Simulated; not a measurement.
**C₂H₃FSSi: trial inputs and their diagnosis**

Aim: try 3 inputs for C₂H₃FSSi as typed, read how each ends, and find what has to change.

The runs use an electronic-structure code, Gaussian basis; the settings change from run to run.

### 1 The geometry

The structure was relaxed beforehand with PBE0-D4 in a triple-zeta def2 set.

SMILES `FC1[SiH2]C1=S`, 8 atoms, charge 0, spin multiplicity 1.

Atoms are counted from 1 here; the program's logs count them from 0.

Bond lengths: F1–C2 1.349 Å, C2–Si3 1.924 Å, C2–C4 1.448 Å, C2–H6 1.098 Å, Si3–C4 1.861 Å, Si3–H7 1.477 Å, Si3–H8 1.480 Å, C4–S5 1.606 Å. Angles: F1–C2–Si3 135.8°, F1–C2–C4 122.8°, F1–C2–H6 111.6°, Si3–C2–C4 65.2°, Si3–C2–H6 100.7°, C4–C2–H6 113.0°, C2–Si3–C4 45.0°, C2–Si3–H7 124.6°, C2–Si3–H8 112.8°, C4–Si3–H7 114.9°, C4–Si3–H8 126.7°, H7–Si3–H8 115.2°, C2–C4–Si3 69.8°, C2–C4–S5 136.1°, Si3–C4–S5 140.4°.

### 2 Attempt 1

in.yaml

```yaml
crystal:
  periodic: [false, false, false]
  atoms:
    - {symbol: F, position_ang: [-0.570370, 1.618402, 0.996700]}
    - {symbol: C, position_ang: [-0.623291, 0.141230, 0.396980]}
    - {symbol: Si, position_ang: [0.495124, -0.986557, 0.136020]}
    - {symbol: C, position_ang: [-0.119805, 0.516856, -0.607292]}
    - {symbol: S, position_ang: [0.266137, 1.443423, -2.032754]}
    - {symbol: H, position_ang: [-1.594790, 0.183301, 1.014493]}
    - {symbol: H, position_ang: [2.370700, -1.062204, 0.224144]}
    - {symbol: H, position_ang: [0.162118, -2.035166, 0.208369]}
basis:
  gaussian: {orbitals: "6-31G*"}
magnetization: {spin_polarized: true, initial_magnetization: 1}
hamiltonian: {xc: {name: SVWN5}}
accuracy: high
```

Launch:

```bash
$ dft run in.yaml --threads 2 --pin off --events-out ev --progress --plain --max-ram 4352MiB
```

The log of the run:

```text
Error: a molecule whose nuclei and cores have a total charge of 54 cannot have a net charge of 0 together with 1 unpaired electrons
```

Wall time 0.05 s (2 threads of AMD EPYC, shared host).

Diagnosis: The program refused the input. The number of unpaired electrons doesn't fit the electron count. Its coordinates are also moved off the relaxed structure. Fix: make charge and initial_magnetization agree: an even electron count takes an even number of unpaired electrons.

### 3 Attempt 2

in.yaml

```yaml
crystal:
  periodic: [true, true, true]
  atoms:
    - {symbol: F, position_ang: [-0.546136, 1.610140, 1.243638]}
    - {symbol: C, position_ang: [-0.640822, 0.553987, 0.489306]}
    - {symbol: Si, position_ang: [0.620806, -0.944247, 0.069101]}
    - {symbol: C, position_ang: [-0.115479, 0.440097, -0.909542]}
    - {symbol: S, position_ang: [0.300403, 1.581233, -2.084907]}
    - {symbol: H, position_ang: [-1.547702, 0.014108, 0.553057]}
    - {symbol: H, position_ang: [1.990212, -0.982064, 0.222506]}
    - {symbol: H, position_ang: [-0.127989, -2.227761, 0.286530]}
basis:
  gaussian: {orbitals: def2-mTZVPP}
total_charge: 1
magnetization: {spin_polarized: true, initial_magnetization: 1}
hamiltonian: {xc: {name: HF}}
output: {forces: true}
```

Same command.

The log of the run:

```text
Error: YAML parse error: error: line 2 column 3: crystal: missing field `lattice` (a structure is typed as `lattice` and `atoms`, a molecule's as `atoms` in Å alone, or read from a run's directory, `checkpoint`)
 --> <input>:2:3
  |
1 | crystal:
2 |   periodic: [true, true, true]
  |   ^ crystal: missing field `lattice` (a structure is typed as `lattice` and `atoms`, a molecule's as `atoms` in Å alone, or read from a run's directory, `checkpoint`)
3 |   atoms:
4 |     - {symbol: F, position_ang: [-0.546136, 1.610140, 1.243638]}
  |
```

Wall time 0.06 s (2 threads of AMD EPYC, shared host).

**Diagnosis.** Refused before any calculation. The molecule is marked periodic without a cell. It also asks for charge 1 and multiplicity 2, another species or state than the molecule above. Its coordinates are also moved off the relaxed structure. Cure: set periodic to false, or give a lattice, and set charge and spin to those of the species named.

### 4 Attempt 3

in.yaml

```yaml
crystal:
  periodic: [false, false, false]
  atoms:
    - {symbol: F, position_ang: [-0.515782, 1.627907, 1.220392]}
    - {symbol: C, position_ang: [-0.591369, 0.516498, 0.459086]}
    - {symbol: Si, position_ang: [0.567693, -0.967227, 0.063948]}
    - {symbol: C, position_ang: [-0.111739, 0.467512, -0.906559]}
    - {symbol: S, position_ang: [0.343741, 1.538534, -2.012567]}
    - {symbol: H, position_ang: [-1.548275, -0.004105, 0.597114]}
    - {symbol: H, position_ang: [2.033127, -0.957667, 0.245121]}
    - {symbol: H, position_ang: [-0.085195, -2.278553, 0.277565]}
basis:
  gaussian: {orbitals: ANO-RCC-VTZP}
total_charge: 1
magnetization: {spin_polarized: true, initial_magnetization: 1}
hamiltonian: {xc: {name: revPBE}}
charge: 1
output: {forces: true}
```

The command is unchanged.

The log of the run:

```text
Error: YAML parse error: error: line 17 column 1: unknown field `charge`, expected one of crystal, accuracy, basis, kpoints, hamiltonian, magnetization, projection, total_charge, correlation, batch, efield, external_charges, scf, relax, neb, saddle, md, ramp, phonons, dielectric, real_time, elastic, magnetic_configurations, gw, evaluate, workflow, output, checkpoint, execution
  --> <input>:17:1
   |
15 | magnetization: {spin_polarized: true, initial_magnetization: 1}
16 | hamiltonian: {xc: {name: revPBE}}
17 | charge: 1
   | ^ unknown field `charge`, expected one of crystal, accuracy, basis, kpoints, hamiltonian, magnetization, projection, total_charge, correlation, batch, efield, external_charges, scf, relax, neb, saddle, md, ramp, phonons, dielectric, real_time, elastic, magnetic_configurations, gw, evaluate, workflow, output, checkpoint, execution
18 | output: {forces: true}
   |
```

It took 0.05 s on 2 threads of AMD EPYC, shared host.

Diagnosis: Refused before any calculation. The input holds a key that doesn't belong there. It also asks for charge 1 and multiplicity 2, another species or state than the molecule above. 

### 5 Summary

| attempt | level | ended | cause | time |
| --- | --- | --- | --- | --- |
| 1 | SVWN5/6-31G* | refused | the number of unpaired electrons doesn't fit the electron count | 0.05 s |
| 2 | HF/def2-mTZVPP | refused | the molecule is marked periodic without a cell | 0.06 s |
| 3 | revPBE/ANO-RCC-VTZP | refused | the input holds a key that doesn't belong there | 0.05 s |

In words: 3 refused. A refusal costs next to no computing time.
